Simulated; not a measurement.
# AlAu: a trial structure relaxed, part 3 of 3

Where does this trial cell of AlAu go when cell and atoms are let free?

DFT PBE, scalar-relativistic, plane waves, PAW. Earlier steps stand in the parts before.

## (4) Relaxation on the finer mesh

The end of the coarse run is made exact in the group found at a tolerance of 0.06 Å and reduced to its primitive cell.

input.yaml reads:

```yaml
crystal:
  lattice:
    - [0.0, 3.280691447, 3.280691447]
    - [3.280691447, 0.0, 3.280691447]
    - [3.280691447, 3.280691447, 0.0]
  atoms:
    - { symbol: Al, position: [0.25, 0.25, 0.25] }
    - { symbol: Al, position: [0.0, 0.0, 0.0] }
    - { symbol: Au, position: [0.75, 0.75, 0.75] }
    - { symbol: Au, position: [0.5, 0.5, 0.5] }
basis:
  ecutwfc: 420
kpoints:
  mp_grid: { grid: [12, 12, 12] }
hamiltonian:
  xc: pbe
scf:
  occupations: { method: gaussian, width: 0.1 }
output:
  forces: true
  stress: true
  eigenvalues: true
  write_density: true
  write_potential: true
  elf: true
  volumetric_format: npy
relax:
  adjacent_minimum: "off"
  f_tol: 0.01
  max_steps: 80
  cell: { stress_tol: 0.05 }
```

On the command line:

```sh
$ dft run input.yaml --threads 1 --pin off --max-ram 2048MiB --backend cpu --events-out ev --progress --plain --runs-dir out
```

The program printed:

```text
Warning: RAYON_NUM_THREADS=1 ignored (pool sized by the plan → 1); use --threads N
Engine: dft, x86_64-unknown-linux-gnu
Pseudopotentials: kind: paw
Pseudopotential: Al, paw, valence charge 3, recommended cutoff 420 eV (normal), Al.paw
Pseudopotential: Au, paw, valence charge 19, recommended cutoff 420 eV (normal), Au.paw
Functional definition: PBE
  parameter kappa = 0.804
  parameter beta = 0.06672455060314922
  exchange = pbe_x(kappa = kappa, mu = beta*pi^2/3)
  correlation = pbe_c(beta = beta)
Crystal: 4 atoms, lattice volume = 70.620 Å³
Basis set: ecut = 420 eV, 1411 PW (Γ), exchange–correlation on 64×64×64 points (8 copies of the dense FFT grid, shifted against one another)
Bands: 27, of which v1, the nominal top of the filled ones, is band 22 counted from 1 (21 counted from 0)
Symmetry: 48 space group operations
Space group: Fd-3m (ITA 227), of the structure as read, at distance tolerance 4.1e-5 Å
k-points: 72 of 1728
Non-local potential: Al, projectors of the file, l = 0: 2, l = 1: 2, l = 2: 1
Non-local potential: Au, projectors of the file, l = 0: 3, l = 1: 2, l = 2: 2, l = 3: 1
PAW form: soft (Blöchl's): semilocal exchange-correlation on the pseudo side does not see the compensation charge
PAW one-centre angular grid: Al, 110 points (default); XC on 64 Gauss nodes
PAW one-centre angular grid: Au, 590 points (default); XC on 64 Gauss nodes
Initial density: superposition of atomic densities (neutral atoms: chi_scale 0, normalization atom), corrected by the library's trained network
Initial wavefunctions: pseudopotential atomic-orbital guess
Functional: x = pbe(κ = 0.804, μ = 0.2195149727645171), c = pbe(β = 0.06672455060314922)
SCF iter   1: F=—  HF=-27373.772459 eV  |F-HF|=—  |Δ(HF+E_count)|=         —  Δρ=4.44e-3  dr2=1.93e-2  ethr=1.77e-3  ⟨swp⟩=5.5  Hψ=7852  notcnv=0
preconditioner: auto → Kerker (q_TF=auto, 2.521 Å⁻¹)  [metal: Δε(μ)=0.004 eV  Ē_g=7.800 eV  σ=0.100 eV  W_gap=0.02  n_scr=14 (ndim 8)  ℏωp=23.4 eV  f_vac=0.000  D(μ)=1.91/eV (n_scr^D=14)]
SCF iter   2: F=—  HF=-27373.769436 eV  |F-HF|=—  |Δ(HF+E_count)|=   3.02e-3  Δρ=1.51e-3  dr2=1.71e-3  ethr=4.39e-5  ⟨swp⟩=2.3  Hψ=3390  notcnv=0
SCF iter   3: F=—  HF=-27373.769239 eV  |F-HF|=—  |Δ(HF+E_count)|=   1.98e-4  Δρ=6.09e-4  dr2=1.55e-4  ethr=3.88e-6  ⟨swp⟩=2.4  Hψ=2761  notcnv=0
SCF iter   4: F=—  HF=-27373.769266 eV  |F-HF|=—  |Δ(HF+E_count)|=   2.75e-5  Δρ=1.00e-4  dr2=6.76e-6  ethr=3.53e-7  ⟨swp⟩=2.8  Hψ=3450  notcnv=0
SCF iter   5: F=—  HF=-27373.769309 eV  |F-HF|=—  |Δ(HF+E_count)|=   4.31e-5  Δρ=2.88e-5  dr2=6.00e-7  ethr=1.54e-8  ⟨swp⟩=2.4  Hψ=2731  notcnv=0
SCF iter   6: F=-27373.769309 eV  HF=-27373.769309 eV  |F-HF|=7.14e-9  |Δ(HF+E_count)|=   1.81e-7  Δρ=3.22e-6  dr2=9.99e-9  ethr=2.27e-10  ⟨swp⟩=9.6  Hψ=12297  notcnv=0
SCF 1 converged in 6 iterations: F = -27373.769309 eV  dr2 = 9.99e-9
relax step   1: F+E_penalty+E_count = -27373.76930916 eV  Δ(F+E_penalty+E_count) = +0.000e0 eV  max|allowed force component| = 4.301e-18 eV/Å  Δτ_max = 0.0000 Å  P = -0.297 GPa  Ω = 70.620 Å³  (6 SCF iters, dr2 threshold 1.00e-7 eV, accepted)
Crystal: 4 atoms, lattice volume = 70.174 Å³
Basis set: ecut = 420 eV, 1363 PW (Γ), exchange–correlation on 64×64×64 points (8 copies of the dense FFT grid, shifted against one another)
Initial density: handed on by an earlier stage of this run
Initial wavefunctions: those handed on with the density
iter 1 solved again at ethr=1.45e-6 eV; its pass at ethr=3.10e-3 eV (dr2=6.39e-4 eV) is discarded
SCF iter   1: F=—  HF=-27373.769657 eV  |F-HF|=—  |Δ(HF+E_count)|=         —  Δρ=7.99e-4  dr2=8.79e-4  ethr=1.45e-6  ⟨swp⟩=2.1  Hψ=9306  notcnv=0
preconditioner: auto → Kerker (q_TF=auto, 2.524 Å⁻¹)  [metal: Δε(μ)=0.016 eV  Ē_g=7.782 eV  σ=0.100 eV  W_gap=0.09  n_scr=14 (ndim 8)  ℏωp=23.5 eV  f_vac=0.000  D(μ)=1.92/eV (n_scr^D=14)]
SCF iter   2: F=—  HF=-27373.769466 eV  |F-HF|=—  |Δ(HF+E_count)|=   1.92e-4  Δρ=3.37e-4  dr2=1.38e-4  ethr=1.45e-6  ⟨swp⟩=2.4  Hψ=2849  notcnv=0
SCF iter   3: F=—  HF=-27373.769479 eV  |F-HF|=—  |Δ(HF+E_count)|=   1.35e-5  Δρ=1.23e-4  dr2=1.33e-5  ethr=3.14e-7  ⟨swp⟩=2.4  Hψ=2805  notcnv=0
SCF iter   4: F=—  HF=-27373.769476 eV  |F-HF|=—  |Δ(HF+E_count)|=   2.92e-6  Δρ=2.26e-5  dr2=2.65e-7  ethr=3.03e-8  ⟨swp⟩=2.4  Hψ=3100  notcnv=0
SCF iter   5: F=-27373.769476 eV  HF=-27373.769476 eV  |F-HF|=1.50e-8  |Δ(HF+E_count)|=   3.07e-8  Δρ=5.60e-6  dr2=2.39e-8  ethr=5.02e-10  ⟨swp⟩=7.9  Hψ=11872  notcnv=0
SCF 2 converged in 5 iterations: F = -27373.769476 eV  dr2 = 2.39e-8
relax step   2: F+E_penalty+E_count = -27373.76947625 eV  Δ(F+E_penalty+E_count) = -1.671e-4 eV  max|allowed force component| = 3.520e-17 eV/Å  Δτ_max = 0.0000 Å  P = +0.297 GPa  Ω = 70.174 Å³  energy of the carried Pulay correction = +1.622e-4 eV  (5 SCF iters, dr2 threshold 2.21e-7 eV, accepted)
Crystal: 4 atoms, lattice volume = 70.396 Å³
iter 1 solved again at ethr=3.46e-7 eV; its pass at ethr=3.10e-3 eV (dr2=1.52e-4 eV) is discarded
SCF iter   1: F=—  HF=-27373.769608 eV  |F-HF|=—  |Δ(HF+E_count)|=         —  Δρ=3.96e-4  dr2=2.16e-4  ethr=3.46e-7  ⟨swp⟩=2.1  Hψ=9271  notcnv=0
preconditioner: auto → Kerker (q_TF=auto, 2.523 Å⁻¹)  [metal: Δε(μ)=0.007 eV  Ē_g=7.778 eV  σ=0.100 eV  W_gap=0.04  n_scr=14 (ndim 8)  ℏωp=23.4 eV  f_vac=0.000  D(μ)=1.91/eV (n_scr^D=14)]
SCF iter   2: F=—  HF=-27373.769609 eV  |F-HF|=—  |Δ(HF+E_count)|=   6.92e-7  Δρ=1.69e-4  dr2=3.41e-5  ethr=3.46e-7  ⟨swp⟩=2.4  Hψ=2819  notcnv=0
SCF iter   3: F=—  HF=-27373.769600 eV  |F-HF|=—  |Δ(HF+E_count)|=   8.77e-6  Δρ=6.09e-5  dr2=3.25e-6  ethr=7.76e-8  ⟨swp⟩=2.4  Hψ=2825  notcnv=0
SCF iter   4: F=-27373.769599 eV  HF=-27373.769599 eV  |F-HF|=1.85e-8  |Δ(HF+E_count)|=   7.00e-7  Δρ=1.13e-5  dr2=6.60e-8  ethr=5.03e-10  ⟨swp⟩=6.2  Hψ=12604  notcnv=0
SCF 3 converged in 4 iterations: F = -27373.769599 eV  dr2 = 6.60e-8
relax step   3: F+E_penalty+E_count = -27373.76959945 eV  Δ(F+E_penalty+E_count) = -1.232e-4 eV  max|allowed force component| = 3.137e-17 eV/Å  Δτ_max = 0.0000 Å  P = -0.002 GPa  Ω = 70.396 Å³  energy of the carried Pulay correction = +8.118e-5 eV  (4 SCF iters, dr2 threshold 2.21e-7 eV, accepted)
Initial wavefunctions: pseudopotential atomic-orbital guess (no wavefunctions were taken with the density)
iter 1 solved again at ethr=5.88e-9 eV; its pass at ethr=3.10e-3 eV (dr2=2.59e-6 eV) is discarded
SCF iter   1: F=—  HF=-27373.769465 eV  |F-HF|=—  |Δ(HF+E_count)|=         —  Δρ=1.36e-5  dr2=7.04e-8  ethr=5.88e-9  ⟨swp⟩=4.3  Hψ=13812  notcnv=0
preconditioner: auto → Kerker (q_TF=auto, 2.523 Å⁻¹)  [metal: Δε(μ)=0.009 eV  Ē_g=7.773 eV  σ=0.100 eV  W_gap=0.05  n_scr=14 (ndim 8)  ℏωp=23.4 eV  f_vac=0.000  D(μ)=1.91/eV (n_scr^D=14)]
SCF iter   2: F=—  HF=-27373.769512 eV  |F-HF|=—  |Δ(HF+E_count)|=   4.77e-5  Δρ=7.61e-6  dr2=2.54e-8  ethr=1.60e-10  ⟨swp⟩=2.0  Hψ=2949  notcnv=0
SCF iter   3: F=—  HF=-27373.769512 eV  |F-HF|=—  |Δ(HF+E_count)|=   1.05e-9  Δρ=1.42e-6  dr2=1.70e-9  ethr=5.77e-11  ⟨swp⟩=1.0  Hψ=1946  notcnv=0
SCF iter   4: F=—  HF=-27373.769512 eV  |F-HF|=—  |Δ(HF+E_count)|=  2.40e-10  Δρ=3.12e-7  dr2=8.44e-11  ethr=3.87e-12  ⟨swp⟩=2.3  Hψ=3067  notcnv=0
SCF iter   5: F=-27373.769512 eV  HF=-27373.769512 eV  |F-HF|=3.64e-12  |Δ(HF+E_count)|=  2.18e-11  Δρ=8.52e-8  dr2=5.48e-12  ethr=1.00e-12  ⟨swp⟩=6.0  Hψ=8346  notcnv=0
SCF 4 converged in 5 iterations: F = -27373.769512 eV  dr2 = 5.48e-12
relax step   4: F+E_penalty+E_count = -27373.76951241 eV  Δ(F+E_penalty+E_count) = +8.704e-5 eV  max|allowed force component| = 3.802e-17 eV/Å  Δτ_max = 0.0000 Å  P = -0.003 GPa  Ω = 70.396 Å³  stress off target by 2.50e-3 GPa  SCF on the basis re-selected at this cell (its energy is not comparable with the rows above)  (5 SCF iters)
basis re-selected at this cell: Δ(F+E_penalty+E_count) = +8.704e-5 eV, ΔP = -0.001 GPa vs the last step (what re-selecting the basis moved, of the pressure what is left beyond the Pulay correction that the steps carried, after the strain that the cell walked since its last selection, with what the two solves' SCF thresholds leave and, on support functions, any second-order correction that the steps lacked; it is no measure of the basis error at this ecutwfc). This SCF's stress stands 2.50e-3 GPa from its target on what of the cell is left free (relax.cell.stress_tol is 5.00e-2 GPa) and its largest allowed force component is 3.80e-17 eV/Å (relax.f_tol is 1.00e-2 eV/Å): within both
SCF converged after 5 iterations
Free energy (F): -27373.769512 eV
Harris-Foulkes:  -27373.769512 eV  (|F-HF|=3.64e-12)
Internal energy: -27373.759982 eV  (E = F + TS)
E sigma→0 (E₀):  -27373.764747 eV
Entropy (-TS):   -0.009531 eV (-2.383 meV/atom)
Fermi energy:    14.077679 eV
--- Per-component energies (eV) ---
  E_band       = -633.209626
  E_kinetic    = 1251.785061
  E_local      = -5400.774646  (includes V_loc(G=0)·N_el)
  E_nonlocal   = 166.362731
  E_hartree    = 2342.979069
  E_xc         = -535.272178
  E_vxc        = -608.135896  (∫ρ·V_xc dr)
  E_paw        = -20346.354715  (= ΣΔE_a)
  E_vpaw       = -728.408078  (= ΣTr[D̂ρ^β])
  E_aug_tail   = 0.002859  (compensation charges beyond the density's cutoff)
  E_ewald      = -4852.488164
  E_smearing   = -0.009531  (= −TS)
  E_closure    = 0.000000  (closes the sum)
  Σ components = -27373.769512   (vs F -27373.769512, Δ=0.00e0)
--- Forces (eV/Å), atoms counted from 1 ---
  atom   1  Al     0.00000000    -0.00000000    -0.00000000
  atom   2  Al     0.00000000    -0.00000000     0.00000000
  atom   3  Au    -0.00000000    -0.00000000    -0.00000000
  atom   4  Au     0.00000000     0.00000000     0.00000000
  max |Σ_I F_I| component: 9.06e-18 eV/Å
--- Stress (GPa, compression-positive) ---
       -0.002503      -0.000000      -0.000000
       -0.000000      -0.002503      -0.000000
       -0.000000      -0.000000      -0.002503
  P = ⅓ Tr σ = -0.0025 GPa (-0.025 kbar)
--- Band table (eV; the first three rows and the last of 72) ---
  k-point 0: bands = ["-92.1516", "-92.1413", "-43.6189", "-43.6189", "-43.6189", "-43.5426", "-43.5426", "-43.5426", "3.4003", "8.1379", "8.1379", "8.1379", "8.1383", "8.1383", "9.1029", "9.1029", "9.1029", "10.5127", "10.5127", "14.5697", "14.9051", "15.1151", "15.1151", "15.1151", "16.9145", "16.9145", "16.9145"]
  k-point 1: bands = ["-92.1515", "-92.1415", "-43.6193", "-43.6193", "-43.6185", "-43.5431", "-43.5422", "-43.5422", "3.4820", "8.0010", "8.0010", "8.1274", "8.2989", "8.2989", "8.9839", "9.0995", "9.0995", "10.5073", "10.5073", "14.0558", "14.7543", "15.0940", "15.0940", "15.5334", "16.7534", "16.8358", "16.8358"]
  k-point 2: bands = ["-92.1511", "-92.1418", "-43.6205", "-43.6205", "-43.6173", "-43.5443", "-43.5411", "-43.5411", "3.7244", "7.9079", "7.9079", "8.1082", "8.4318", "8.4318", "8.6446", "9.1221", "9.1221", "10.4880", "10.4880", "13.2104", "14.3458", "15.0412", "15.0412", "16.1911", "16.5446", "16.5446", "16.5547"]
  k-point 71: bands = ["-92.1465", "-92.1465", "-43.6311", "-43.6311", "-43.5810", "-43.5810", "-43.5306", "-43.5306", "6.6339", "6.6339", "7.6923", "7.6923", "8.6593", "8.6593", "8.6965", "8.6965", "10.4004", "10.4004", "10.4226", "10.4226", "10.5088", "10.5088", "16.5951", "16.5951", "16.8916", "16.8916", "21.1108"]
--- Relaxed structure (3 steps of the walk, 3 accepted, 1 SCFs on fresh bases) ---
  F+E_penalty+E_count = -27373.76951241 eV   max|allowed force component| = 3.802e-17 eV/Å   (the final SCF, on the basis selected at the relaxed cell)
  cell:  # Å, volume = 70.3965 Å³
    - [-1.1026703539938113e-34, 3.2772300977063598, 3.2772300977063598]
    - [3.2772300977063598, -1.146458707401508e-34, 3.2772300977063598]
    - [3.2772300977063598, 3.2772300977063598, -2.10980248237083e-35]
  atoms:
    - { symbol: Al, position: [0.25, 0.25, 0.25] }
    - { symbol: Al, position: [-2.2803605991762307e-34, 2.1647469091987212e-34, 1.499729320567758e-34] }
    - { symbol: Au, position: [0.75, 0.75, 0.75] }
    - { symbol: Au, position: [0.5, 0.5, 0.5] }
```

Wall time 30 s (1 thread of AMD EPYC 7R43 (Zen 3), shared host); peak memory 0.49 GiB.

Relaxation path:

```
step  E - E(step 1) (eV/cell)  largest force component (eV/Å)  pressure (GPa)  volume (Å³)
   1                   0.0000                          0.0000           -0.30        70.62
   2                  -0.0002                          0.0000            0.30        70.17
   3                  -0.0003                          0.0000            0.00        70.40
   4                  -0.0002                          0.0000            0.00        70.40
```

Step 1 is the start. Step 4 repeats the geometry before it on a plane-wave basis chosen anew for that cell, so its energy need not be comparable with the rows above.

Lengths and angles in the start's conventional setting:

|  | before | after | change |
| --- | --- | --- | --- |
| a (Å) | 6.561 | 6.554 | -0.1 % |
| b (Å) | 6.561 | 6.554 | -0.1 % |
| c (Å) | 6.561 | 6.554 | -0.1 % |
| volume (Å³/atom) | 17.65 | 17.60 | -0.3 % |
| shortest distance (Å) | 2.841 | 2.838 | -0.1 % |
| space group (0.01 Å) | Fd-3m | Fd-3m | same |

The run keeps the 48 symmetry operations of the start, so it could not have lowered the symmetry.

Axes a, b and c in the maps are those of this run's conventional cell (a, b, c = 6.554, 6.554, 6.554 Å).

Density in a lattice plane of the grid's cell (edges 6.55 and 6.55 Å, at 0.000 of the third edge), which holds Al and Au.

Values in e/Å³, 12 rows by 12 columns:
```
 0.11  0.17  0.17  0.15  0.37  2.75  6.63  2.74  0.37  0.15  0.17  0.17
 0.17  0.17  0.15  0.15  0.19  0.37  0.61  0.37  0.19  0.15  0.15  0.17
 0.16  0.15  0.15  0.15  0.15  0.15  0.16  0.15  0.15  0.15  0.15  0.15
 0.61  0.37  0.19  0.15  0.15  0.17  0.17  0.17  0.15  0.15  0.19  0.37
 6.63  2.75  0.37  0.15  0.17  0.17  0.11  0.17  0.17  0.15  0.37  2.74
14.98  6.63  0.61  0.16  0.17  0.11  0.07  0.11  0.17  0.16  0.61  6.63
 6.63  2.74  0.37  0.15  0.17  0.17  0.11  0.17  0.17  0.15  0.37  2.75
 0.61  0.37  0.19  0.15  0.15  0.17  0.17  0.17  0.15  0.15  0.19  0.37
 0.16  0.15  0.15  0.15  0.15  0.15  0.16  0.15  0.15  0.15  0.15  0.15
 0.17  0.17  0.15  0.15  0.19  0.37  0.61  0.37  0.19  0.15  0.15  0.17
 0.11  0.17  0.17  0.15  0.37  2.74  6.63  2.75  0.37  0.15  0.17  0.17
 0.07  0.11  0.17  0.16  0.61  6.63 14.98  6.63  0.61  0.16  0.17  0.11
```
Columns run along the first of these edges and rows up along the second, over one cell in 12 and 12 even steps from the bottom left corner. Atoms in the plane (fractional): Al at (0.00, 0.00), Al at (0.50, 0.50), Au at (0.00, 0.50), Au at (0.50, 0.00).

ELF in the same plane.

Ten even steps from '0' (0.08) to '9' (0.79):
```
002553222467876422235520
135653222346664322235653
666532222223432222223566
443322222222222222222334
222222222222222222222222
222222222334443322222222
432222223566666532222223
664322235653135653222346
876422235520002553222467
987532235401420453223578
876422235520002553222467
664322235653135653222346
432222223566666532222223
222222222334443322222222
222222222222222222222222
443322222222222222222334
666532222223432222223566
135653222346664322235653
002553222467876422235520
420453223578987532235401
```
Columns run along the first of these edges and rows up along the second, over one cell in 24 and 20 even steps from the bottom left corner. Atoms in the plane (fractional): Al at (0.00, 0.00), Al at (0.50, 0.50), Au at (0.00, 0.50), Au at (0.50, 0.00).

Both are smooth fields of the valence electrons: close to the nuclei they are not physical.

Outside the cores ELF peaks at 0.64 on the Al–Au line, 1.0 Å from Al; 0.62 on the Al–Al line, 1.0 Å from Al.

## (5) Variant: ecutwfc 500 eV

input.yaml reads:

```yaml
crystal:
  lattice:
    - [0.0, 3.2772300977, 3.2772300977]
    - [3.2772300977, 0.0, 3.2772300977]
    - [3.2772300977, 3.2772300977, 0.0]
  atoms:
    - { symbol: Al, position: [0.25, 0.25, 0.25] }
    - { symbol: Al, position: [0.0, 0.0, 0.0] }
    - { symbol: Au, position: [0.75, 0.75, 0.75] }
    - { symbol: Au, position: [0.5, 0.5, 0.5] }
basis:
  ecutwfc: "500 eV"
kpoints:
  mp_grid: { grid: [12, 12, 12] }
hamiltonian:
  xc: pbe
scf:
  occupations: { method: gaussian, width: 0.1 }
output:
  forces: true
  eigenvalues: true
  stress: true
```

On the command line:

```sh
$ dft run input.yaml --threads 1 --pin off --max-ram 2048MiB --backend cpu --events-out ev --progress --plain --runs-dir out
```

The program printed, shortened:

```text
Warning: RAYON_NUM_THREADS=1 ignored (pool sized by the plan → 1); use --threads N
[...]
[... 4 set-up lines as earlier in the session ...]
[...]
Crystal: 4 atoms, lattice volume = 70.396 Å³
[...]
  atom   1  Al     0.00000000     0.00000000    -0.00000000
  atom   2  Al     0.00000000     0.00000000    -0.00000000
  atom   3  Au    -0.00000000    -0.00000000    -0.00000000
  atom   4  Au    -0.00000000     0.00000000     0.00000000
[...]
--- Stress (GPa, compression-positive) ---
       -0.009361       0.000000      -0.000000
        0.000000      -0.009361      -0.000000
        0.000000      -0.000000      -0.009361
  P = ⅓ Tr σ = -0.0094 GPa (-0.094 kbar)
--- Band table (eV; the first three rows and the last of 72) ---
[... band rows left out ...]
[...]
```

It took 11 s on 1 thread of AMD EPYC 7R43 (Zen 3), shared host; peak memory 0.5 GiB.

```tsv
run	ending	energy change	pressure (GPa)	gap (eV)	force (eV/Å)	cycles	time
step 4	converged	0	0.0	0.00	0.00	-	30 s
variant	converged	-0.9 meV/atom	0.0	0.00	0.00	6	11 s
```

Changing the cutoff moves the energy by -0.9 meV/atom. More plane waves (500 against 420 eV) lower the energy, so the reference carries about that much basis error.

## (6) Summary of results

What follows sums up all 3 parts. Changes of volume or cell count from the first structure of part 1.

```
                              quantity                                                                      value
symmetry at the end (tolerance 0.05 Å)                                                space group Fd-3m (No. 227)
                     conventional cell  a = 6.554 Å, b = 6.554 Å, c = 6.554 Å, α = 90.00°, β = 90.00°, γ = 90.00°
                                volume                                                              17.60 Å³/atom
              energy over the elements                                                              -0.03 eV/atom
                       gap on the mesh                                                               none (metal)
```

What this shows: The space group Fd-3m (No. 227) is kept, and the volume per atom shrinks by 43.3 % from the first guess. The formation energy of this structure is too near zero to say whether it is bound against the elements. No finished test with a distortion of lower symmetry is shown, so the end may be a saddle point. The runs treat Au without spin-orbit coupling.
